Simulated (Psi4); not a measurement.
# InN2H5 (SMILES [NH2][InH][NH2]): CCSD/def2-SVP (core potential)

Aim: the vertical singlet–triplet gap of InN2H5 at CCSD/def2-SVP (core potential), from 2 runs. 

Program for the calculation: Psi4 1.11.

13 further runs of the same task are left out: 12 that didn't finish, 1 set aside as unsound or not needed. Runs told in other sessions of the task aren't counted.

## (1) The structure to begin with

InN2H5: 8 atoms, total charge 0, spin state singlet. SMILES: `[NH2][InH][NH2]`. The shape is that of a PBE0-D4/def2-TZVP optimisation.

Bond lengths: N1–In2 2.018 Å, In2–N3 2.018 Å, N1–H4 1.008 Å, N1–H5 1.008 Å, In2–H6 1.703 Å, N3–H7 1.008 Å, N3–H8 1.008 Å. Angles: N1–In2–N3 112.7°, N1–In2–H6 123.6°, N3–In2–H6 123.6°, In2–N1–H4 119.3°, In2–N1–H5 119.7°, In2–N3–H7 119.7°, In2–N3–H8 119.3°, H4–N1–H5 109.6°, H7–N3–H8 109.6°.

## (2) A single-point energy at CCSD/def2-SVP (core potential)

run.py reads:

```python
import numpy as np
from ase.calculators.psi4 import Psi4
from ase import Atoms

a = Atoms(['N', 'In', 'N', 'H', 'H', 'H', 'H', 'H'], positions=[
    [-0.969700, 0.858000, -1.127000],
    [0.248000, 0.564800, 0.455500],
    [0.742700, -1.375200, 0.709600],
    [-1.482100, 0.076800, -1.506600],
    [-1.538200, 1.689200, -1.171800],
    [0.799000, 1.819200, 1.467500],
    [1.570900, -1.614700, 1.231800],
    [0.629500, -2.018100, -0.059000],
])
calc = Psi4(atoms=a, method='ccsd', basis='def2-SVP', memory='2200MB', num_threads=1, charge=0, multiplicity=1, label='calc')
calc.psi4.set_options({'puream': True, 'e_convergence': 1e-09, 'd_convergence': 1e-08, 'scf_type': 'pk', 'num_frozen_docc': 6})
a.calc = calc

print(f'energy: {a.get_potential_energy():.6f} eV')
```

Started as:

```sh
python run.py
```

calc.dat:

```text
[...]
    !!!  WARNING: ECP capability is in beta. Please check occupations closely.  !!!
[...]
  Running in c1 symmetry.
[...]
  Nuclear repulsion =  130.554365533382651
[...]
  Multiplicity = 1
[...]
  Nalpha       = 20
  Nbeta        = 20
[...]
    Number of basis functions: 79
[...]
   @RHF iter   1:  -300.68363954436506   -1.71658e+00   8.84697e-03 DIIS/ADIIS
[...]
   @RHF iter  12:  -300.91597736905942   -3.97904e-12   3.05569e-09 DIIS
[...]
    Orbital Energies [Eh]
    ---------------------
    Doubly Occupied:
       1A    -15.513507     2A    -15.513484     3A     -5.368832
       4A     -3.630164     5A     -3.622818     6A     -3.622658
       7A     -1.086328     8A     -1.084774     9A     -1.015356
      10A     -1.014258    11A     -1.012433    12A     -0.998758
      13A     -0.985284    14A     -0.615305    15A     -0.608786
      16A     -0.570420    17A     -0.470381    18A     -0.432215
      19A     -0.382231    20A     -0.365295
[...]
  @RHF Final Energy:  -300.91597736905942
   => Energetics <=
    Nuclear Repulsion Energy =            130.5543655333826507
    One-Electron Energy =                -747.1141097135364362
    Two-Electron Energy =                 315.6437668110943378
    Total Energy =                       -300.9159773690594193
[...]
 Multipole Moments:
 ------------------------------------------------------------------------------------
     Multipole            Electronic (a.u.)      Nuclear  (a.u.)        Total (a.u.)
 ------------------------------------------------------------------------------------
 L = 1.  Multiply by 2.5417464519 to convert [e a0] to [Debye]
 Dipole X            :          6.1245559           -6.1248192           -0.0002634
 Dipole Y            :         13.9503412          -13.9501560            0.0001852
 Dipole Z            :         11.2523230          -11.2518796            0.0004433
 Magnitude           :                                                    0.0005479
[...]
      * MP2 total energy                      = -301.360658492059827
[...]
      * CCSD total energy                     = -301.391109933670464
```

On the terminal:

```text
energy: -8201.269837 eV
```

It took 25 s on 1 thread of Intel Xeon Platinum 8488C (Sapphire Rapids), shared host; peak memory 0.43 GiB.

## (3) The triplet, same level

run.py reads:

```python
import psi4

psi4.set_memory(2200000000)
psi4.set_num_threads(1)
psi4.set_output_file('output.dat', False)

geom = psi4.geometry("""
0 3
N
In 1 2.018184
N 2 2.018141 1 112.72333
H 1 1.008426 2 119.28814 3 18.76805
H 1 1.008014 4 109.60232 2 -143.33452
H 2 1.70331 3 123.63027 1 -179.99422
H 3 1.007953 2 119.67322 6 -21.56562
H 3 1.008405 7 109.61074 2 143.2183
symmetry c1
no_reorient
no_com
""")

options = {'basis': 'def2-SVP', 'reference': 'uhf', 'puream': True, 'e_convergence': 1e-09, 'd_convergence': 1e-06, 'scf_type': 'pk', 'num_frozen_docc': 6, 'maxiter': 150, 'guess': 'sap', 'orbital_optimizer_package': 'ooo'}
psi4.set_options(options)

result = psi4.energy("ccsd", molecule=geom)
print(f'ccsd energy: {result:.10f} Eh')
for k, v in sorted(psi4.core.scalar_variables().items()):
    print(f'{k:45s} {v:18.10f}')
```

Started as:

```sh
python run.py
```

output.dat:

```text
[...]
    !!!  WARNING: ECP capability is in beta. Please check occupations closely.  !!!
[...]
  Running in c1 symmetry.
[...]
  Nuclear repulsion =  130.554370188351811
[...]
  Multiplicity = 3
[...]
  Nalpha       = 21
  Nbeta        = 19
[...]
    Number of basis functions: 79
[...]
   @UHF iter   1:   -85.49068765836563   -8.54907e+01   2.85061e-01 ODA
[...]
   @UHF iter 105:  -300.76348957874575   -9.21602e-10   7.62412e-08 Converged
[...]
   @S^2 Observed:                2.015145137E+00
[...]
    Orbital Energies [Eh]
    ---------------------
    Alpha Occupied:
       1A    -15.707822     2A    -15.494936     3A     -5.356459
       4A     -3.615132     5A     -3.613422     6A     -3.608207
       7A     -1.288758     8A     -1.070367     9A     -1.010403
      10A     -1.003631    11A     -1.001958    12A     -0.994457
      13A     -0.978324    14A     -0.781184    15A     -0.684113
      16A     -0.656437    17A     -0.595088    18A     -0.502982
      19A     -0.418788    20A     -0.362118    21A     -0.142452
    Alpha Virtual:
      22A      0.066009    23A      0.124237    24A      0.157532
      25A      0.185496    26A      0.215149    27A      0.259528
[...]
  @UHF Final Energy:  -300.76348957874575
   => Energetics <=
    Nuclear Repulsion Energy =            130.5543701883518111
    One-Electron Energy =                -745.9779464884259141
    Two-Electron Energy =                 314.6600867213282982
    Total Energy =                       -300.7634895787457481
  UHF NO Occupations:
  HONO-2 :   19  A 1.9967340
  HONO-1 :   20  A 1.0000000
  HONO-0 :   21  A 1.0000000
  LUNO+0 :   22  A 0.0032660
  LUNO+1 :   23  A 0.0020158
[...]
 Multipole Moments:
 ------------------------------------------------------------------------------------
     Multipole            Electronic (a.u.)      Nuclear  (a.u.)        Total (a.u.)
 ------------------------------------------------------------------------------------
 L = 1.  Multiply by 2.5417464519 to convert [e a0] to [Debye]
 Dipole X            :         -1.1099246           -0.0008303           -1.1107549
 Dipole Y            :         13.5697616          -15.7686372           -2.1988757
 Dipole Z            :         11.2469808          -10.4916658            0.7553150
 Magnitude           :                                                    2.5766901
[...]
      * MP2 total energy                      = -301.169587687293870
[...]
      * CCSD total energy                     = -301.210442594769745
```

The script printed:

```text
ccsd energy: -301.2104425948 Eh
CC D1 DIAGNOSTIC                                    0.0000000000
CC D2 DIAGNOSTIC                                    0.0000000000
CC NEW D1 DIAGNOSTIC                                0.0000000000
CC T1 DIAGNOSTIC                                    0.0442341829
CCSD CORRELATION ENERGY                            -0.4469530159
CCSD DOUBLES ENERGY                                -0.4469530159
CCSD ITERATIONS                                    35.0000000000
CCSD OPPOSITE-SPIN CORRELATION ENERGY              -0.3527973456
CCSD SAME-SPIN CORRELATION ENERGY                  -0.0941556703
CCSD SINGLES ENERGY                                 0.0000000000
CCSD TOTAL ENERGY                                -301.2104425948
CURRENT CORRELATION ENERGY                         -0.4469530159
CURRENT ENERGY                                   -301.2104425948
CURRENT REFERENCE ENERGY                         -300.7634895787
HF KINETIC ENERGY                                 185.0198905542
HF POTENTIAL ENERGY                              -485.7833801329
HF TOTAL ENERGY                                  -300.7634895787
HF VIRIAL RATIO                                     2.6255738163
MP2 CORRELATION ENERGY                             -0.4060981084
MP2 DOUBLES ENERGY                                 -0.4060981084
MP2 OPPOSITE-SPIN CORRELATION ENERGY               -0.3068228656
MP2 SAME-SPIN CORRELATION ENERGY                   -0.0992752428
MP2 SINGLES ENERGY                                 -0.0000000000
MP2 TOTAL ENERGY                                 -301.1695876873
NUCLEAR REPULSION ENERGY                          130.5543701884
ONE-ELECTRON ENERGY                              -745.9779464884
SCF ITERATION ENERGY                             -300.7634895787
SCF ITERATIONS                                    105.0000000000
SCF TOTAL ENERGY                                 -300.7634895787
TWO-ELECTRON ENERGY                               314.6600867213
XC GRID RADIAL POINTS                              75.0000000000
XC GRID SPHERICAL POINTS                          302.0000000000
XC GRID TOTAL POINTS                           173990.0000000000
```

Wall time 1.9 min (1 thread of Intel Xeon Platinum 8488C (Sapphire Rapids), shared host); peak memory 0.44 GiB.

## (4) Summary of results

Level: CCSD/def2-SVP (core potential), 6 core orbitals frozen.

| quantity | value |
| --- | --- |
| singlet: total energy | -301.39111 Eh |
| singlet: HOMO energy (Hartree–Fock orbitals) | -9.94 eV |
| singlet: LUMO energy (Hartree–Fock orbitals) | 2.17 eV |
| singlet: HOMO–LUMO gap (Hartree–Fock orbitals) | 12.11 eV |
| singlet: correlation energy (6 core orbitals frozen) | -475.1 mEh |
| singlet: T1 diagnostic | 0.014 |
| triplet: total energy | -301.21044 Eh |
| triplet: HOMO energy (Hartree–Fock orbitals) (highest over α and β) | -3.88 eV |
| triplet: LUMO energy (Hartree–Fock orbitals) (lowest over α and β) | -0.03 eV |
| triplet: correlation energy (6 core orbitals frozen) | -447.0 mEh |
| triplet: ⟨S²⟩ of the reference determinant | 2.015 |
| triplet: T1 diagnostic | 0.044 |
| vertical energy of the triplet above the singlet | 4.916 eV |

At this shape the triplet lies 4.92 eV (474 kJ/mol) above the singlet. 
